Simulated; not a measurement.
# ZnCdS2: the cost of one run

Program: an electronic-structure code. Level of theory: DFT PBE, scalar-relativistic, plane waves, PAW, unless a step names another level. These are calculated values, not measurements.

1 further run of the same task is left out (set aside as unsound or not needed).

### Step 1. The system as given

The structure is hexagonal, space group P6_3mc (No. 186). Conventional cell: a = 4.008 Å, b = 4.008 Å, c = 13.227 Å, α = 90.00°, β = 90.00°, γ = 120.00°. Zn (site symmetry 3m) has 4 S at 2.35 to 2.42 Å as nearest neighbours. Cd (site symmetry 3m) is surrounded by 4 S at 2.52 to 2.56 Å. S (site symmetry 3m) has 1 Zn at 2.35 Å and 3 Cd at 2.52 Å as nearest neighbours. S (site symmetry 3m) has 3 Zn at 2.42 Å and 1 Cd at 2.56 Å as nearest neighbours.

As a file:

```cif
data_structure
_symmetry_space_group_name_H-M 'P6_3mc'
_symmetry_Int_Tables_number 186
_cell_length_a 4.0079
_cell_length_b 4.0079
_cell_length_c 13.2269
_cell_angle_alpha 90.000
_cell_angle_beta 90.000
_cell_angle_gamma 120.000
_cell_volume 184.00
loop_
_atom_site_label
_atom_site_type_symbol
_atom_site_symmetry_multiplicity
_atom_site_Wyckoff_symbol
_atom_site_fract_x
_atom_site_fract_y
_atom_site_fract_z
_atom_site_occupancy
Zn1 Zn 2 a 0.00000 0.00000 0.99963 1
Cd1 Cd 2 b 0.33333 0.66667 0.25256 1
S1 S 2 a 0.00000 0.00000 0.17705 1
S2 S 2 b 0.33333 0.66667 0.44576 1
```

The cell was relaxed beforehand at this level, from a generated guess; it needn't be the stable form of this composition. At a tolerance of 0.02 Å it has space group P6_3mc (No. 186); it has 23.00 Å³/atom, an uncorrected energy of -0.71 eV/atom over the elements.

### Step 2. Static run: bands, density of states and charges

File input.yaml:

```yaml
crystal:
  lattice:
    - [4.0078928354, 0.0, 0.0]
    - [-2.0039464177, 3.4709370111, 0.0]
    - [0.0, 0.0, 13.2268912091]
  atoms:
    - { symbol: Zn, position: [0.0, 0.0, 0.9996327155] }
    - { symbol: Zn, position: [0.0, 0.0, 0.4996327155] }
    - { symbol: Cd, position: [0.3333333333, 0.6666666667, 0.2525599033] }
    - { symbol: Cd, position: [0.6666666667, 0.3333333333, 0.7525599033] }
    - { symbol: S, position: [0.0, 0.0, 0.1770497648] }
    - { symbol: S, position: [0.0, 0.0, 0.6770497648] }
    - { symbol: S, position: [0.3333333333, 0.6666666667, 0.4457576164] }
    - { symbol: S, position: [0.6666666667, 0.3333333333, 0.9457576164] }
basis:
  ecutwfc: 420
kpoints:
  mp_grid: { grid: [12, 12, 2] }
  band_path:
    path:
      - [[0.0, 0.0, 0.0], [0.5, 0.0, 0.0], [0.33333333, 0.33333333, 0.0], [0.0, 0.0, 0.0], [0.0, 0.0, 0.5], [0.5, 0.0, 0.5], [0.33333333, 0.33333333, 0.5], [0.0, 0.0, 0.5]]
      - [[0.5, 0.0, 0.5], [0.5, 0.0, 0.0]]
      - [[0.33333333, 0.33333333, 0.5], [0.33333333, 0.33333333, 0.0]]
    npoints: 14
hamiltonian:
  xc: pbe
scf:
  occupations: { method: gaussian, width: 0.02 }
  n_extra_bands: 20
output:
  forces: true
  stress: true
  eigenvalues: true
  populations: true
  dos: { projected: true, de: 0.02, nscf_kmesh: { grid: [18, 18, 3] } }
  bader: true
  write_density: true
  write_potential: true
  elf: true
  volumetric_format: npy
```

Launch:

```sh
$ dft run input.yaml --threads 1 --pin off --max-ram 2560MiB --backend cpu --events-out ev --progress --plain --runs-dir out
```

What time and memory should one allow on 1 thread of Intel Xeon Platinum 8259CL at 2.50GHz (Skylake/Cascade Lake), shared host?

About 4.8 min, with a peak of 1.1 GiB.
